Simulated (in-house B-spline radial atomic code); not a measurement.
# Bh⁴⁹⁺: excited configurations in jj coupling

Wanted: excitation energies of Bh⁴⁹⁺ as differences of total energies (ΔSCF).

Method: Dirac-Hartree-Fock, average of configuration, Fermi nucleus, basis-set limit. Code: in-house B-spline radial atomic code version 1.

### 1 The atom as given

```
element       : bohrium (Z = 107)
charge        : +49
electrons     : 58
configuration : 1s2 2s2 2p6 3s2 3p6 3d10 4s2 4p6 4d10 4f-6 4f+6
Hamiltonian   : Dirac-Coulomb
nucleus       : Fermi, rms radius 5.973 fm
```

In configurations, a minus sign after the shell means j = l − 1/2 and a plus sign j = l + 1/2; the count of electrons follows.

The configuration is taken from the isoelectronic series, and need not be the lowest at this charge.

The run's settings:

```ini
Z = 107
electrons = 58.0
configuration = 1s2 2s2 2p6 3s2 3p6 3d10 4s2 4p6 4d10 4f-6 4f+6
hamiltonian = dirac
method = hf
spin_polarised = False
nucleus = fermi
rms_radius = 5.973322202599964
mass_number = 270
atomic_mass = 270.133366
speed_of_light = 137.035999084
```

The reference is known from an earlier run: -40309.510571 hartree in all. Up to eight levels, counted from the top:

```tsv
orbital	occupation	energy (eV)	<r> (bohr)
3d5/2	6	-7502.33	0.1164
4s1/2	2	-4473.48	0.2446
4p1/2	2	-4249.49	0.2402
4p3/2	4	-3642.44	0.2765
4d3/2	4	-3297.42	0.2667
4d5/2	6	-3185.58	0.2768
4f5/2	6	-2746.05	0.2531
4f7/2	6	-2712.34	0.2578
```

### 2 1s2 2s2 2p6 3s2 3p6 3d10 4s2 4p6 4d10 4f-4 4f+7 5f-1

Changes to the settings of step 1:

```diff
@@ -2,3 +2,3 @@
 electrons = 58.0
-configuration = 1s2 2s2 2p6 3s2 3p6 3d10 4s2 4p6 4d10 4f-6 4f+6
+configuration = 1s2 2s2 2p6 3s2 3p6 3d10 4s2 4p6 4d10 4f-4 4f+7 5f-1
 hamiltonian = dirac
```

Results of the run (chosen fields of its result record, rounded):

```text
{
  "status": "converged",
  "iterations": 8,
  "energy [hartree]": {"total": -40266.7164646, "kinetic": 55152.9969843, "nuclear": -104591.233615, "coulomb": 9698.96437317, "exact_exchange": -527.444206672},
  "breit [hartree]": {"gaunt": 72.6356, "retardation": -7.390362, "frequency_dependence": -2.060775},
  "qed [hartree]": {"self_energy": 67.99485, "uehling": -22.13526, "wichmann_kroll": 1.359042},
  "recoil [hartree]": 0.04266454,
  "total_with_corrections [hartree]": -40156.2707074,
  "orbitals [hartree, bohr; first row names the columns]": [
    ["name", "occ", "eps", "<r>"],
    ["1s1/2", 2.0, -6334.6886, 0.010696],
    ["2s1/2", 2.0, -1328.8012, 0.043912],
    ["2p1/2", 2.0, -1291.1624, 0.034586],
    ["2p3/2", 4.0, -982.25658, 0.047044],
    ["3s1/2", 2.0, -409.84518, 0.1153],
    ["3p1/2", 2.0, -392.35622, 0.10715],
    ["3p3/2", 4.0, -317.37855, 0.12899],
    ["3d3/2", 4.0, -290.77494, 0.11027],
    ["3d5/2", 6.0, -277.38005, 0.11642],
    ["4s1/2", 2.0, -165.54807, 0.24402],
    ["4p1/2", 2.0, -157.17177, 0.23963],
    ["4p3/2", 4.0, -134.92476, 0.27562],
    ["4d3/2", 4.0, -121.94635, 0.26591],
    ["4d5/2", 6.0, -118.21295, 0.27551],
    ["4f5/2", 4.0, -102.01265, 0.25156],
    ["4f7/2", 7.0, -100.88734, 0.25616],
    ["5f5/2", 1.0, -59.104738, 0.51672]
  ],
  "sum_r [bohr^k]": {"-1": 978.0427, "1": 10.56962, "2": 2.878201},
  "energy_minus_base [hartree]": 42.7941067,
  "energy_minus_base_with_corrections [hartree]": 42.7350702
}
```

Wall time 0.56 s (1 thread, shared host).

energy_minus_base is the energy less that of the reference run.

### 3 Configuration 1s2 2s2 2p6 3s2 3p6 3d10 4s2 4p6 4d-3 4d+6 4f-5 4f+7 8s1

Changes to the settings of step 2:

```diff
@@ -2,3 +2,3 @@
 electrons = 58.0
-configuration = 1s2 2s2 2p6 3s2 3p6 3d10 4s2 4p6 4d10 4f-4 4f+7 5f-1
+configuration = 1s2 2s2 2p6 3s2 3p6 3d10 4s2 4p6 4d-3 4d+6 4f-5 4f+7 8s1
 hamiltonian = dirac
```

From the record:

```text
{
  "status": "converged",
  "iterations": 8,
  "energy [hartree]": {"total": -40213.9924862, "kinetic": 55097.5881555, "nuclear": -104412.785951, "coulomb": 9626.56411946, "exact_exchange": -525.358810343},
  "breit [hartree]": {"gaunt": 72.51237, "retardation": -7.373103, "frequency_dependence": -2.061239},
  "qed [hartree]": {"self_energy": 68.01754, "uehling": -22.14393, "wichmann_kroll": 1.359533},
  "recoil [hartree]": 0.04265412,
  "total_with_corrections [hartree]": -40103.6386674,
  "orbitals [hartree, bohr; first row names the columns]": [
    ["name", "occ", "eps", "<r>"],
    ["1s1/2", 2.0, -6336.4348, 0.010696],
    ["2s1/2", 2.0, -1330.4438, 0.043907],
    ["2p1/2", 2.0, -1292.7997, 0.034581],
    ["2p3/2", 4.0, -983.896, 0.047035],
    ["3s1/2", 2.0, -411.10804, 0.11527],
    ["3p1/2", 2.0, -393.65027, 0.10712],
    ["3p3/2", 4.0, -318.6018, 0.12895],
    ["3d3/2", 4.0, -292.04087, 0.11038],
    ["3d5/2", 6.0, -278.64662, 0.11635],
    ["4s1/2", 2.0, -166.60575, 0.24391],
    ["4p1/2", 2.0, -158.08951, 0.2395],
    ["4p3/2", 4.0, -135.99364, 0.27547],
    ["4d3/2", 3.0, -123.166, 0.26544],
    ["4d5/2", 6.0, -119.31477, 0.27529],
    ["4f5/2", 5.0, -102.95732, 0.25145],
    ["4f7/2", 7.0, -101.97027, 0.25598],
    ["8s1/2", 1.0, -26.549332, 1.416]
  ],
  "sum_r [bohr^k]": {"-1": 976.3753, "1": 11.44853, "2": 4.794832},
  "energy_minus_base [hartree]": 95.5180851,
  "energy_minus_base_with_corrections [hartree]": 95.3671102
}
```

Run time: 0.66 s. Hardware: 1 thread, shared host.

Radial density 4πr²n(r) and radial functions P(r) = rR(r):

```tsv
r (bohr)	4πr²n	4d5/2	4f7/2	8s1/2
0.00131	72.48	0.0002	0.0000	0.1365
0.00203	108.4	0.0005	0.0000	0.1603
0.00313	148.0	0.0018	0.0000	0.1741
0.00482	178.5	0.0059	0.0001	0.1638
0.00744	182.7	0.0189	0.0003	0.1093
0.0115	162.3	0.0581	0.0015	-0.0057
0.0177	162.0	0.1636	0.0068	-0.1593
0.0273	203.7	0.4118	0.0294	-0.2496
0.0421	199.6	0.8611	0.1139	-0.1054
0.0650	175.2	1.3211	0.3740	0.2488
0.100	209.9	1.0536	0.9604	0.2575
0.155	138.5	-0.5797	1.7898	-0.3466
0.239	143.7	-2.1078	2.0869	-0.1185
0.368	55.44	-1.5376	1.2854	0.5284
0.567	2.737	-0.3232	0.3060	-0.6548
0.875	0.5084	-0.0121	0.0161	0.7100
1.35	0.6332	0.0000	0.0001	-0.7957
2.08	0.2366	0.0000	0.0000	-0.4863
3.21	3.126e-05	0.0000	0.0000	-0.0056
4.96	2.235e-09	0.0000	0.0000	0.0000
```

Clear maxima of the radial density (full grid of the record): 0.0060, 0.034, 0.10, 0.24, 0.88, 1.7 bohr.

X-ray form factor of the spherical density:

```tsv
sinθ/λ (1/Å)	f (electrons)
0	58.000
0.1	57.657
0.2	56.740
0.3	55.487
0.4	54.079
0.6	50.798
0.8	46.611
1	41.920
1.4	32.739
1.8	25.184
2.5	17.390
4	11.281
6	6.650
```

### 4 Run with 1s2 2s2 2p6 3s2 3p6 3d10 4s2 4p6 4d-3 4d+6 4f-5 4f+7 5p-1

Changes to the settings of step 3:

```diff
@@ -2,3 +2,3 @@
 electrons = 58.0
-configuration = 1s2 2s2 2p6 3s2 3p6 3d10 4s2 4p6 4d-3 4d+6 4f-5 4f+7 8s1
+configuration = 1s2 2s2 2p6 3s2 3p6 3d10 4s2 4p6 4d-3 4d+6 4f-5 4f+7 5p-1
 hamiltonian = dirac
```

From the record:

```text
{
  "status": "converged",
  "iterations": 8,
  "energy [hartree]": {"total": -40268.7434697, "kinetic": 55177.2257227, "nuclear": -104633.191302, "coulomb": 9713.53961772, "exact_exchange": -526.317508363},
  "breit [hartree]": {"gaunt": 72.66303, "retardation": -7.388672, "frequency_dependence": -2.055849},
  "qed [hartree]": {"self_energy": 68.02239, "uehling": -22.14713, "wichmann_kroll": 1.359908},
  "recoil [hartree]": 0.042574,
  "total_with_corrections [hartree]": -40158.247223,
  "orbitals [hartree, bohr; first row names the columns]": [
    ["name", "occ", "eps", "<r>"],
    ["1s1/2", 2.0, -6334.4615, 0.010697],
    ["2s1/2", 2.0, -1328.6966, 0.04391],
    ["2p1/2", 2.0, -1291.0627, 0.034582],
    ["2p3/2", 4.0, -982.16425, 0.047039],
    ["3s1/2", 2.0, -409.5264, 0.11529],
    ["3p1/2", 2.0, -392.1013, 0.10713],
    ["3p3/2", 4.0, -317.04041, 0.12898],
    ["3d3/2", 4.0, -290.46423, 0.11041],
    ["3d5/2", 6.0, -277.06822, 0.11639],
    ["4s1/2", 2.0, -165.20333, 0.24412],
    ["4p1/2", 2.0, -156.74852, 0.23963],
    ["4p3/2", 4.0, -134.63005, 0.27585],
    ["4d3/2", 3.0, -121.81019, 0.26594],
    ["4d5/2", 6.0, -117.94701, 0.27575],
    ["4f5/2", 5.0, -101.57033, 0.25202],
    ["4f7/2", 7.0, -100.57614, 0.25651],
    ["5p1/2", 1.0, -81.318174, 0.44959]
  ],
  "sum_r [bohr^k]": {"-1": 978.4351, "1": 10.49575, "2": 2.797861},
  "energy_minus_base [hartree]": 40.7671016,
  "energy_minus_base_with_corrections [hartree]": 40.7585546
}
```

Wall time 0.58 s (1 thread, shared host).

### 5 Run with 1s2 2s2 2p6 3s2 3p6 3d10 4s2 4p6 4d10 4f-6 4f+5 6p-1

Changes to the settings of step 4:

```diff
@@ -2,3 +2,3 @@
 electrons = 58.0
-configuration = 1s2 2s2 2p6 3s2 3p6 3d10 4s2 4p6 4d-3 4d+6 4f-5 4f+7 5p-1
+configuration = 1s2 2s2 2p6 3s2 3p6 3d10 4s2 4p6 4d10 4f-6 4f+5 6p-1
 hamiltonian = dirac
```

From the record:

```text
{
  "status": "converged",
  "iterations": 9,
  "energy [hartree]": {"total": -40261.1365163, "kinetic": 55166.7018571, "nuclear": -104574.449919, "coulomb": 9674.84772479, "exact_exchange": -528.23617921},
  "breit [hartree]": {"gaunt": 72.75179, "retardation": -7.394993, "frequency_dependence": -2.057268},
  "qed [hartree]": {"self_energy": 68.00227, "uehling": -22.14058, "wichmann_kroll": 1.359437},
  "recoil [hartree]": 0.04263722,
  "total_with_corrections [hartree]": -40150.5732174,
  "orbitals [hartree, bohr; first row names the columns]": [
    ["name", "occ", "eps", "<r>"],
    ["1s1/2", 2.0, -6334.9222, 0.010696],
    ["2s1/2", 2.0, -1329.1758, 0.043914],
    ["2p1/2", 2.0, -1291.5354, 0.034588],
    ["2p3/2", 4.0, -982.63496, 0.047045],
    ["3s1/2", 2.0, -410.31092, 0.11531],
    ["3p1/2", 2.0, -392.93768, 0.10718],
    ["3p3/2", 4.0, -317.76986, 0.12898],
    ["3d3/2", 4.0, -291.45373, 0.11037],
    ["3d5/2", 6.0, -277.68101, 0.11635],
    ["4s1/2", 2.0, -166.00646, 0.24397],
    ["4p1/2", 2.0, -157.84198, 0.23949],
    ["4p3/2", 4.0, -135.29107, 0.27559],
    ["4d3/2", 4.0, -122.71868, 0.2655],
    ["4d5/2", 6.0, -118.44741, 0.27558],
    ["4f5/2", 6.0, -102.56254, 0.25149],
    ["4f7/2", 5.0, -101.2562, 0.25607],
    ["6p1/2", 1.0, -51.164246, 0.72018]
  ],
  "sum_r [bohr^k]": {"-1": 977.886, "1": 10.76125, "2": 3.147952},
  "energy_minus_base [hartree]": 48.3740549,
  "energy_minus_base_with_corrections [hartree]": 48.4325602
}
```

Wall time 0.6 s (1 thread, shared host).

### 6 All configurations in order

| net move | configuration | energy above the reference (eV) | with Breit, QED, recoil (eV) | largest <r> (bohr) |
| --- | --- | --- | --- | --- |
| 4d3/2, 4f5/2 → 4f7/2, 5p1/2 | 1s2 2s2 2p6 3s2 3p6 3d10 4s2 4p6 4d-3 4d+6 4f-5 4f+7 5p-1 | 1109.33 | 1109.10 | 0.450 |
| 2×4f5/2 → 4f7/2, 5f5/2 | 1s2 2s2 2p6 3s2 3p6 3d10 4s2 4p6 4d10 4f-4 4f+7 5f-1 | 1164.49 | 1162.88 | 0.517 |
| 4f7/2 → 6p1/2 | 1s2 2s2 2p6 3s2 3p6 3d10 4s2 4p6 4d10 4f-6 4f+5 6p-1 | 1316.33 | 1317.92 | 0.720 |
| 4d3/2, 4f5/2 → 4f7/2, 8s | 1s2 2s2 2p6 3s2 3p6 3d10 4s2 4p6 4d-3 4d+6 4f-5 4f+7 8s1 | 2599.18 | 2595.07 | 1.42 |

**Reading.** The lowest of them is 4d3/2, 4f5/2 → 4f7/2, 5p1/2 at 1109.33 eV and the highest 4d3/2, 4f5/2 → 4f7/2, 8s at 2599.18 eV. Two partly filled shells share a symmetry and can mix in the average, which may lower the energy, for: 2×4f5/2 → 4f7/2, 5f5/2. These are averages over configurations, without correlation, not spectroscopic levels.
